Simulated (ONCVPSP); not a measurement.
# Mn, ONCV: a sweep of the debl of the s channel, part 2 of 3

Aim: generate and test one potential in full, then change the debl of the s channel and see what happens to hardness, ghosts and transferability.

ONCVPSP 4.0.1; first potential PBE, fully relativistic. Step numbers count through all parts.

## Step 6: Changed: debl of the s channel (Ha) = 0.15

Input file Mn.dat:

```
# ATOM AND REFERENCE CONFIGURATION
# atsym  z   nc   nv     iexc    psfile
  Mn 25.00    5    3        4      upf
#
#   n    l    f
    1    0    2.00
    2    0    2.00
    2    1    6.00
    3    0    2.00
    3    1    6.00
    3    2    5.00
    4    0    1.75
    4    1    0.25
#
# PSEUDOPOTENTIAL AND OPTIMIZATION
# lmax
    2
#
#   l,   rc,      ep,       ncon, nbas, qcut
    0    2.25    0.00    4    9    2.50
    1    3.70    0.00    4    9    1.90
    2    1.70    0.00    3    7    8.70
#
# LOCAL POTENTIAL
# lloc, lpopt,  rc(5),   dvloc0
    4    5    1.20    0.00
#
# VANDERBILT-KLEINMAN-BYLANDER PROJECTORs
# l, nproj, debl
    0    2    0.15
    1    2    0.60
    2    2    3.40
#
# MODEL CORE CHARGE
# icmod, fcfact, rcfact
    3    5.00    1.10
#
# LOG DERIVATIVE ANALYSIS
# epsh1, epsh2, depsh
   -2.00    5.00    0.02
#
# OUTPUT GRID
# rlmax, drl
    6.00    0.01
#
# TEST CONFIGURATIONS
# ncnf
    4
# nvcnf
#   n    l    f
    3
    3    2    5.00
    4    0    2.00
    4    1    0.00
#
    3
    3    2    5.00
    4    0    1.00
    4    1    0.00
#
    3
    3    2    5.00
    4    0    0.00
    4    1    0.00
#
    3
    3    2    5.50
    4    0    1.50
    4    1    0.00
#
```

Started as:

```console
oncvpspr.x < Mn.dat > Mn.out
```

Output in Mn.out (without the consistency checks and plot data):

```text
ONCVPSP  (Optimized Norm-Conservinng Vanderbilt PSeudopotential)
relativistic version 4.0.1

[... all-electron levels as in step 2 ...]

Begin loop to  construct optimized pseudo wave functions
and semi-local pseudopoentials for all angular momenta

WARNING wellstate: negative energy specified for n= 5 l=  0
WARNING scattering state with energy  0.25000000
WARNING will be used for the first projector

   Wellstate for l =  0  n =  5 kap= -1
     eigenvalue =   0.2500
     asymptotic potential =   0.7500
     half-point radius =  7.0691

Calculating optimized projector #   1

 for l=   0

    Fraction of norm inside rc  0.260699
    Optimizing pswf for qcut=   2.50 a_B^-1,  ecut=   3.13 Ha
    Residual kinetic energy error=  2.31D-03 Ha

    Energy error per electron        Cutoff
         Ha          eV             Ha
         0.01000     0.27211        2.10
         0.00100     0.02721        4.39
         0.00010     0.00272       34.76
         0.00001     0.00027       46.17

Calculating optimized projector #   2

 for l=   0

    Fraction of norm inside rc  0.148840
    Optimizing pswf for qcut=   2.50 a_B^-1,  ecut=   3.13 Ha
    Residual kinetic energy error=  3.08D-03 Ha

    Energy error per electron        Cutoff
         Ha          eV             Ha
         0.01000     0.27211        2.31
         0.00100     0.02721        4.50
         0.00010     0.00272       37.64
         0.00001     0.00027       60.69

   Wellstate for l =  1  n =  6 kap= -2
     eigenvalue =   0.5423
     asymptotic potential =   1.0423
     half-point radius =  9.1399

Calculating optimized projector #   1

 for l=   1

    Fraction of norm inside rc  0.403673
    Optimizing pswf for qcut=   1.90 a_B^-1,  ecut=   1.80 Ha
    Residual kinetic energy error=  2.23D-05 Ha

    Energy error per electron        Cutoff
         Ha          eV             Ha
         0.01000     0.27211        0.61
         0.00100     0.02721        1.07
         0.00010     0.00272        1.58
         0.00001     0.00027        5.04

Calculating optimized projector #   2

 for l=   1

    Fraction of norm inside rc  0.168832
    Optimizing pswf for qcut=   1.90 a_B^-1,  ecut=   1.80 Ha
    Residual kinetic energy error=  2.35D-04 Ha

    Energy error per electron        Cutoff
         Ha          eV             Ha
         0.01000     0.27211        1.19
         0.00100     0.02721        1.66
         0.00010     0.00272        3.77
         0.00001     0.00027       16.54

   Wellstate for l =  1  n =  6 kap=  1
     eigenvalue =   0.5408

Calculating optimized projector #   1

 for l=   1

    Fraction of norm inside rc  0.413792
    Optimizing pswf for qcut=   1.90 a_B^-1,  ecut=   1.80 Ha
    Residual kinetic energy error=  2.08D-05 Ha

    Energy error per electron        Cutoff
         Ha          eV             Ha
         0.01000     0.27211        0.63
         0.00100     0.02721        1.11
         0.00010     0.00272        1.57
         0.00001     0.00027        3.52

Calculating optimized projector #   2

 for l=   1

    Fraction of norm inside rc  0.168694
    Optimizing pswf for qcut=   1.90 a_B^-1,  ecut=   1.80 Ha
    Residual kinetic energy error=  2.11D-04 Ha

    Energy error per electron        Cutoff
         Ha          eV             Ha
         0.01000     0.27211        1.20
         0.00100     0.02721        1.65
         0.00010     0.00272        3.63
         0.00001     0.00027       16.40

   Wellstate for l =  2  n =  6 kap= -3
     eigenvalue =   3.1375
     asymptotic potential =   3.6375
     half-point radius =  3.9064

Calculating optimized projector #   1

 for l=   2

    Fraction of norm inside rc  0.805414
    Optimizing pswf for qcut=   8.69 a_B^-1,  ecut=  37.77 Ha
    Residual kinetic energy error=  7.73D-06 Ha

    Energy error per electron        Cutoff
         Ha          eV             Ha
         0.01000     0.27211       25.52
         0.00100     0.02721       30.25
         0.00010     0.00272       33.75
         0.00001     0.00027       38.74

Calculating optimized projector #   2

 for l=   2

    Fraction of norm inside rc  0.127659
    Optimizing pswf for qcut=   8.69 a_B^-1,  ecut=  37.77 Ha
    Residual kinetic energy error=  1.02D-04 Ha

    Energy error per electron        Cutoff
         Ha          eV             Ha
         0.01000     0.27211       28.22
         0.00100     0.02721       33.18
         0.00010     0.00272       39.11
         0.00001     0.00027       92.13

   Wellstate for l =  2  n =  6 kap=  2
     eigenvalue =   3.1332

Calculating optimized projector #   1

 for l=   2

    Fraction of norm inside rc  0.808174
    Optimizing pswf for qcut=   8.69 a_B^-1,  ecut=  37.77 Ha
    Residual kinetic energy error=  7.82D-06 Ha

    Energy error per electron        Cutoff
         Ha          eV             Ha
         0.01000     0.27211       25.55
         0.00100     0.02721       30.27
         0.00010     0.00272       33.77
         0.00001     0.00027       38.79

Calculating optimized projector #   2

 for l=   2

    Fraction of norm inside rc  0.127956
    Optimizing pswf for qcut=   8.69 a_B^-1,  ecut=  37.77 Ha
    Residual kinetic energy error=  1.03D-04 Ha

    Energy error per electron        Cutoff
         Ha          eV             Ha
         0.01000     0.27211       28.25
         0.00100     0.02721       33.20
         0.00010     0.00272       39.15
         0.00001     0.00027       92.46

Construct Vanderbilt / Kleinmman-Bylander projectors

B matrix Hermiticity error, ll=  0  kap= -1
   1   2    1.1731D-05

  Orthonormal projector coefficients  6.6805E+00  1.6610E+00

B matrix Hermiticity error, ll=  1  kap= -2
   1   2   -9.8486D-06

  Orthonormal projector coefficients  2.6829E+00  1.8055E-01

B matrix Hermiticity error, ll=  1  kap=  1
   1   2   -9.9394D-06

  Orthonormal projector coefficients  2.7033E+00  1.7442E-01

B matrix Hermiticity error, ll=  2  kap= -3
   1   2    1.8179D-04

  Orthonormal projector coefficients -4.9692E+00 -1.8164E+00

B matrix Hermiticity error, ll=  2  kap=  2
   1   2    1.8284D-04

  Orthonormal projector coefficients -4.9860E+00 -1.8254E+00

 Orthonormal scalar projector coefficients, l =  1
  2.6896E+00  1.7846E-01  1.1625E-04  7.3605E-06

 Orthonormal spin-orbit projector coefficients, l =  1
 -2.8766E-02  1.3859E-02  6.0530E-03 -6.8078E-04

 Orthonormal scalar projector coefficients, l =  2
 -4.9759E+00 -1.8200E+00 -1.9149E-07 -4.0102E-09

 Orthonormal spin-orbit projector coefficients, l =  2
  7.0034E-03  3.4069E-03 -9.1262E-05 -1.4195E-06

Model core correction analysis
  based on d2Exc/dn_idn_j

d2excae - all-electron derivatives

   -2.218862D-02   -6.690738D-03   -2.921238D-03
   -6.689512D-03   -2.745925D-02   -2.157738D-02
   -2.920072D-03   -2.157466D-02   -2.679920D-02

d2excps - pseudofunction derivatives with no core correction

   -5.003677D-02   -8.969581D-03   -3.762129D-03
   -8.966802D-03   -3.251698D-02   -2.457226D-02
   -3.760307D-03   -2.456278D-02   -3.036730D-02

rms 2nd derivative error    9.681148E-03

rmatch, rhocmatch    1.3755    1.4277

Teter function model core charge with specified parameters

d2excps - pseudofunction derivatives with core correction

   -4.089323D-02   -8.653503D-03   -3.664857D-03
   -8.651108D-03   -3.226055D-02   -2.448702D-02
   -3.663022D-03   -2.447711D-02   -3.033812D-02

rms 2nd derivative error    6.758817E-03

Pseudoatom total energy  -14.236363

Diagnostic tests using Vanderbilt-Kleinman-Bylander pseudopotentials
  relativistic with J = L +/- 1/2 projectors

   l  kap   rcore       rmatch      e in        delta e    norm test   slope test

   0  -1   2.2599691   2.3285866  -0.1976343  -0.0000003   1.0000176   1.0000064
   0  -1   2.2599691   2.3285866   0.2500000   0.0000014   1.0000667   1.0000667

   1  -2   3.7130850   3.8258223  -0.0576530  -0.0000001   1.0000056   1.0000120
   1   1   3.7130850   3.8258223  -0.0591520   0.0000001   1.0000063   1.0000042
   1  -2   3.7130850   3.8258223   0.5423470   0.0000008   1.0000672   1.0000672
   1   1   3.7130850   3.8258223   0.5403107   0.0000009   1.0000660   1.0000660

   2  -3   1.7060722   1.7578722  -0.2624747  -0.0000333   1.0000206   0.9999831
   2   2   1.7060722   1.7578722  -0.2668212  -0.0000294   1.0000278   0.9999625
   2  -3   1.7060722   1.7578722   3.1375253  -0.0001805   1.0001052   1.0001052
   2   2   1.7060722   1.7578722   3.1364436  -0.0001792   1.0001058   1.0001058

Diagnostic tests using Vanderbilt-Kleinman-Bylander pseudopotentials
  relativistic with scalar and spin-orbit non-local projectors

   l  kap   rcore       rmatch      e in        delta e    norm test   slope test

   0  -1   2.2599691   2.3285866  -0.1976343  -0.0000003   1.0000176   1.0000064
   0  -1   2.2599691   2.3285866   0.2500000   0.0000014   1.0000667   1.0000667

   1  -2   3.7130850   3.8258223  -0.0576530  -0.0000004   1.0000061   0.9999937
   1   1   3.7130850   3.8258223  -0.0591520  -0.0000002   1.0000069   0.9999864
   1  -2   3.7130850   3.8258223   0.5423470  -0.0000143   1.0000810   1.0000810
   1   1   3.7130850   3.8258223   0.5403107  -0.0000147   1.0000799   1.0000799

   2  -3   1.7060722   1.7578722  -0.2624747  -0.0000329   1.0000207   0.9999839
   2   2   1.7060722   1.7578722  -0.2668212  -0.0000299   1.0000276   0.9999613
   2  -3   1.7060722   1.7578722   3.1375253  -0.0001800   1.0001052   1.0001052
   2   2   1.7060722   1.7578722   3.1364436  -0.0001798   1.0001059   1.0001059

Ghost test for J = L + 1/2

 Testing for bound ghosts
   n   l    E NL Schr. Eq   E Basis Diag.   E Cutoff

       0                       -1.131101     67.85  WARNING - GHOST(-)
   1   0       -0.197635       -0.190770     67.85

   2   1       -0.057653       -0.055801     28.57

   3   2       -0.262508       -0.261024     88.78

 Testing for highly-localized positive-energy ghosts
       l    <radius>/rc     E Basis Diag.   E Cutoff

       1        0.607334        1.174139     28.57  WARNING - GHOST(+)

Ghost test for J = L - 1/2

 Testing for bound ghosts
   n   l    E NL Schr. Eq   E Basis Diag.   E Cutoff

       0                       -1.131101     67.85  WARNING - GHOST(-)
   1   0       -0.197635       -0.190770     67.85

   2   1       -0.059152       -0.057409     28.57

   3   2       -0.266851       -0.265422     88.78

 Testing for highly-localized positive-energy ghosts
       l    <radius>/rc     E Basis Diag.   E Cutoff

       1        0.501372        1.208668     28.57  WARNING - GHOST(+)

Test configuration 0

   n   l kap    f        eae           eps        diff
   1   0  -1  2.0000 -236.24940290
   2   0  -1  2.0000  -27.34736126
   2   1  -2  4.0000  -23.04019294
   2   1   1  2.0000  -23.42349019
   3   0  -1  2.0000   -3.17124535
   3   1  -2  4.0000   -2.00635773
   3   1   1  2.0000   -2.05303270
   3   2  -3  3.0000   -0.26247469   -0.26250801   -3.33E-05
   3   2   2  2.0000   -0.26682124   -0.26685066   -2.94E-05
   4   0  -1  1.7500   -0.19763431   -0.19763462   -3.17E-07
   4   1  -2  0.1667   -0.05765300   -0.05765314   -1.43E-07
   4   1   1  0.0833   -0.05915205   -0.05915195    1.00E-07

    Total energies and differences
      AE_ref= -1.15828112E+03  AE_tst= -1.15828112E+03  dif=  0.00E+00
      PS_ref= -1.42363632E+01  PS_tst= -1.42363632E+01  dif=  1.07E-14
      PSP excitation error= -1.07E-14

Test configuration 1

   n   l kap    f        eae           eps        diff
   1   0  -1  2.0000 -236.23336434
   2   0  -1  2.0000  -27.33218115
   2   1  -2  4.0000  -23.02496193
   2   1   1  2.0000  -23.40825381
   3   0  -1  2.0000   -3.15533682
   3   1  -2  4.0000   -1.99039901
   3   1   1  2.0000   -2.03708512
   3   2  -3  3.0000   -0.24711895   -0.24727790   -1.59E-04
   3   2   2  2.0000   -0.25145365   -0.25160754   -1.54E-04
   4   0  -1  2.0000   -0.18766938   -0.18775350   -8.41E-05
   4   1  -2  0.0000   -0.04988452   -0.04988452    0.00E+00
   4   1   1  0.0000   -0.05132866   -0.05132866    0.00E+00

    Total energies and differences
      AE_ref= -1.15828112E+03  AE_tst= -1.15831570E+03  dif= -3.46E-02
      PS_ref= -1.42363632E+01  PS_tst= -1.42709635E+01  dif= -3.46E-02
      PSP excitation error=  1.66E-05

Test configuration 2

   n   l kap    f        eae           eps        diff
   1   0  -1  2.0000 -236.53833562
   2   0  -1  2.0000  -27.63028241
   2   1  -2  4.0000  -23.32362281
   2   1   1  2.0000  -23.70696602
   3   0  -1  2.0000   -3.45754719
   3   1  -2  4.0000   -2.29311261
   3   1   1  2.0000   -2.33971138
   3   2  -3  3.0000   -0.54609294   -0.54517504    9.18E-04
   3   2   2  2.0000   -0.55051125   -0.54959197    9.19E-04
   4   0  -1  1.0000   -0.43646931   -0.43582961    6.40E-04
   4   1  -2  0.0000   -0.26346039   -0.26346039    0.00E+00
   4   1   1  0.0000   -0.26609532   -0.26609532    0.00E+00

    Total energies and differences
      AE_ref= -1.15828112E+03  AE_tst= -1.15800640E+03  dif=  2.75E-01
      PS_ref= -1.42363632E+01  PS_tst= -1.39617712E+01  dif=  2.75E-01
      PSP excitation error=  1.23E-04

Test configuration 3

psatom_r: WARNING lschvkbb convergence error n,l,kap,iter=   2   1  -2

ea(ii),et,emin,emax -6.793474E-02 -7.472822E-02 -7.472822E-02 -7.472822E-02
run_config_r: WARNING for fully non-local PS atom,
 WARNING no output for configuration 4

Test configuration 4

   n   l kap    f        eae           eps        diff
   1   0  -1  2.0000 -236.14835365
   2   0  -1  2.0000  -27.23511276
   2   1  -2  4.0000  -22.92898568
   2   1   1  2.0000  -23.31237346
   3   0  -1  2.0000   -3.06948114
   3   1  -2  4.0000   -1.90761709
   3   1   1  2.0000   -1.95387872
   3   2  -3  3.3000   -0.17815342   -0.17688851    1.26E-03
   3   2   2  2.2000   -0.18222396   -0.18095462    1.27E-03
   4   0  -1  1.5000   -0.16839931   -0.16884113   -4.42E-04
   4   1  -2  0.0000   -0.04103925   -0.04103925    0.00E+00
   4   1   1  0.0000   -0.04223499   -0.04223499    0.00E+00

    Total energies and differences
      AE_ref= -1.15828112E+03  AE_tst= -1.15833341E+03  dif= -5.23E-02
      PS_ref= -1.42363632E+01  PS_tst= -1.42882204E+01  dif= -5.19E-02
      PSP excitation error= -4.34E-04
```

Run time: 8.2 s. Hardware: 1 thread, shared host.

The projector energies used in the s channel were -0.198, 0.250 Ha; the program set a typed value aside.

1 test gave no usable energy difference (3d5 4s0 4p0).

Excitation and ionisation energies from 3d5 4s1.75 4p0.25, with the error of the potential.

| valence configuration | charge | ΔE all-electron (eV) | error AE − PS (meV) |
| --- | --- | --- | --- |
| 3d5 4s2 4p0 | 0 | -0.941 | +0.5 |
| 3d5 4s1 4p0 | +1 | 7.475 | +3.3 |
| 3d5.5 4s1.5 4p0 | 0 | -1.423 | -12 |

Compared with the first run, the loose cutoff stays at 30 Ha, the largest error in the tests that it solved is -12 meV (3d5.5 4s1.5 4p0) and a bound ghost remains (s).

(Part 2 of 3 ends here.)
